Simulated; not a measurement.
**Si started on an Al site in zincblende AlN, 64 atoms, charge −1**

Wanted: geometry, formation energy and gap levels of the defect, compared across PBEsol and HSE06.

Program: an electronic-structure code, PAW, plane waves. These are calculated values, not measurements.

## Step 1: Starting point

64 atoms (31 Al, 1 Si, 32 N); a = 8.755 Å, b = 8.755 Å, c = 8.755 Å, α = 90.00°, β = 90.00°, γ = 90.00°. All atoms were shaken off their sites by about 0.02 Å along each axis; atoms next to an added one may be pushed further to make room. Defect site 1: (0.500, 0.500, 0.500). Starting moments add up to 2 μB.

Steps to follow: (2) PBEsol relaxation at the single k point (¼, ¼, ¼), on 1 × NVIDIA GB200 with 8 threads of Arm Neoverse-V2; (3) HSE06 single point at the single k point (¼, ¼, ¼), on 1 × NVIDIA GB200 with 8 threads of Arm Neoverse-V2.

## Step 2: Relaxing the atoms with PBEsol

File in.yaml:

```yaml
crystal:
  lattice:
    - [8.755444, 0.000000, 0.000000]
    - [0.000000, 8.755444, 0.000000]
    - [0.000000, 0.000000, 8.755444]
  atoms:
    - { symbol: Al, position: [0.002528, 0.997081, 0.999830] }
    - { symbol: Al, position: [0.001010, 0.001472, 0.497550] }
    - { symbol: Al, position: [0.998934, 0.498573, 0.000460] }
    - { symbol: Al, position: [0.999312, 0.497112, 0.500440] }
    - { symbol: Al, position: [0.500750, 0.997015, 0.996638] }
    - { symbol: Al, position: [0.500375, 0.998909, 0.498285] }
    - { symbol: Al, position: [0.499112, 0.502285, 0.998436] }
    - { symbol: Al, position: [0.248896, 0.247078, 0.999060] }
    - { symbol: Al, position: [0.249537, 0.248745, 0.500374] }
    - { symbol: Al, position: [0.249050, 0.755903, 0.004682] }
    - { symbol: Al, position: [0.254251, 0.751050, 0.501393] }
    - { symbol: Al, position: [0.746678, 0.246144, 0.001099] }
    - { symbol: Al, position: [0.753122, 0.250157, 0.502603] }
    - { symbol: Al, position: [0.750462, 0.751831, 0.000372] }
    - { symbol: Al, position: [0.749007, 0.752703, 0.504133] }
    - { symbol: Al, position: [0.251660, 0.998544, 0.252689] }
    - { symbol: Al, position: [0.249420, 0.996962, 0.752507] }
    - { symbol: Al, position: [0.248878, 0.498144, 0.251924] }
    - { symbol: Al, position: [0.252163, 0.507750, 0.752771] }
    - { symbol: Al, position: [0.748364, 0.005283, 0.250341] }
    - { symbol: Al, position: [0.751705, 0.998822, 0.749116] }
    - { symbol: Al, position: [0.751166, 0.502390, 0.250003] }
    - { symbol: Al, position: [0.747342, 0.497295, 0.749240] }
    - { symbol: Al, position: [0.997583, 0.253109, 0.249980] }
    - { symbol: Al, position: [0.997152, 0.251458, 0.752508] }
    - { symbol: Al, position: [0.000151, 0.749421, 0.250262] }
    - { symbol: Al, position: [0.999377, 0.743955, 0.754134] }
    - { symbol: Al, position: [0.500088, 0.248618, 0.247299] }
    - { symbol: Al, position: [0.498246, 0.250696, 0.750511] }
    - { symbol: Al, position: [0.498252, 0.750023, 0.249704] }
    - { symbol: Al, position: [0.494898, 0.749440, 0.751863] }
    - { symbol: Si, position: [0.503080, 0.498639, 0.498746], spin: 0.4 }
    - { symbol: N, position: [0.127985, 0.122510, 0.123786] }
    - { symbol: N, position: [0.122795, 0.127817, 0.625192] }
    - { symbol: N, position: [0.128425, 0.627352, 0.125565] }
    - { symbol: N, position: [0.122257, 0.627187, 0.625249] }
    - { symbol: N, position: [0.626086, 0.126011, 0.125238] }
    - { symbol: N, position: [0.621398, 0.124879, 0.625526] }
    - { symbol: N, position: [0.626200, 0.624517, 0.123309] }
    - { symbol: N, position: [0.624968, 0.623518, 0.626732], spin: 0.4 }
    - { symbol: N, position: [0.377266, 0.371345, 0.126246] }
    - { symbol: N, position: [0.372470, 0.379500, 0.625963], spin: 0.4 }
    - { symbol: N, position: [0.378203, 0.878438, 0.122651] }
    - { symbol: N, position: [0.371924, 0.874868, 0.629563] }
    - { symbol: N, position: [0.873560, 0.376947, 0.124259] }
    - { symbol: N, position: [0.871693, 0.377854, 0.628749] }
    - { symbol: N, position: [0.877340, 0.872622, 0.125157] }
    - { symbol: N, position: [0.878389, 0.872529, 0.626302] }
    - { symbol: N, position: [0.374950, 0.122473, 0.375756] }
    - { symbol: N, position: [0.377935, 0.127560, 0.876401] }
    - { symbol: N, position: [0.377456, 0.624086, 0.375109], spin: 0.4 }
    - { symbol: N, position: [0.373550, 0.621669, 0.874798] }
    - { symbol: N, position: [0.874822, 0.123913, 0.373818] }
    - { symbol: N, position: [0.876260, 0.126371, 0.871600] }
    - { symbol: N, position: [0.875168, 0.622381, 0.367899] }
    - { symbol: N, position: [0.876114, 0.627820, 0.875684] }
    - { symbol: N, position: [0.124671, 0.379218, 0.376187] }
    - { symbol: N, position: [0.123619, 0.377054, 0.875655] }
    - { symbol: N, position: [0.125546, 0.877154, 0.372146] }
    - { symbol: N, position: [0.124653, 0.876377, 0.876709] }
    - { symbol: N, position: [0.626787, 0.374977, 0.375803], spin: 0.4 }
    - { symbol: N, position: [0.623815, 0.374462, 0.875857] }
    - { symbol: N, position: [0.623788, 0.871333, 0.374519] }
    - { symbol: N, position: [0.622310, 0.874015, 0.873234] }
  symmetry: { detect: false }
kpoints:
  mp_grid: { grid: [1, 1, 1], shift: [0.25, 0.25, 0.25] }
hamiltonian:
  xc: pbesol
total_charge: -1
magnetization:
  spin_polarized: true
scf:
  occupations: { method: fermi_dirac, width: 0.01 }
relax:
  f_tol: 0.03
  max_steps: 80
  escape_saddle: false
  adjacent_minimum: "off"
output:
  forces: true
  eigenvalues: true
  populations: true
  charged_corrections: { epsilon: 8.5 }
```

On the command line:

```
$ dft run in.yaml --threads 8 --pin off --max-ram 118750MiB --runs-dir r --events-out ev --progress --plain --backend cuda --devices 0, --max-vram 170GiB
```

The runs that follow: HSE06 single point.

Before running it: what results should come out? Wanted: for each run, formation energy; host gap; top filled to lowest empty; moment.

The runs gave:

```
             level         time  formation energy (eV)  host gap (eV)  top filled to lowest empty (eV)  moment (μB)
PBEsol, relaxation  4.7 s (GPU)                   5.93           3.17                             0.14         2.00
             HSE06   13 s (GPU)                   7.75           4.54                             0.47         2.00
```

| quantity | value |
| --- | --- |
| relaxation | 6 recorded steps, 1.26 eV gained |
| largest shift | 0.12 Å (N61) |

**What this shows.** Relaxation gains 1.26 eV, with shifts up to 0.12 Å (N61). Part of this undoes the random shake of the start. The formation energy at E_F = VBM goes from 5.93 eV (PBEsol) to 7.75 eV (HSE06), as the host gap goes from 3.17 to 4.54 eV. The reservoirs are the elements' reference phases; where the defect changes the composition, the value depends on that choice. HSE06 shows no level inside the gap that the count of atoms sharing it marks as tightly localised. A filled level lies near or above the host's conduction edge and spreads over many atoms, so that electron is band-like or shallow, not bound in a deep state; the formation energy is then not that of a true charge state of the defect. The one k point lies off Γ, so the host's band edges aren't sampled; a defect level near or above the conduction edge can stay filled here though it would empty into the band on a fuller mesh. The host's edges were read at Γ, so band-like levels at this k point need not coincide with them. One k point and a cell of this size can leave errors of several tenths of an eV. The dielectric constant of 8.5 in the correction is an assumed value.
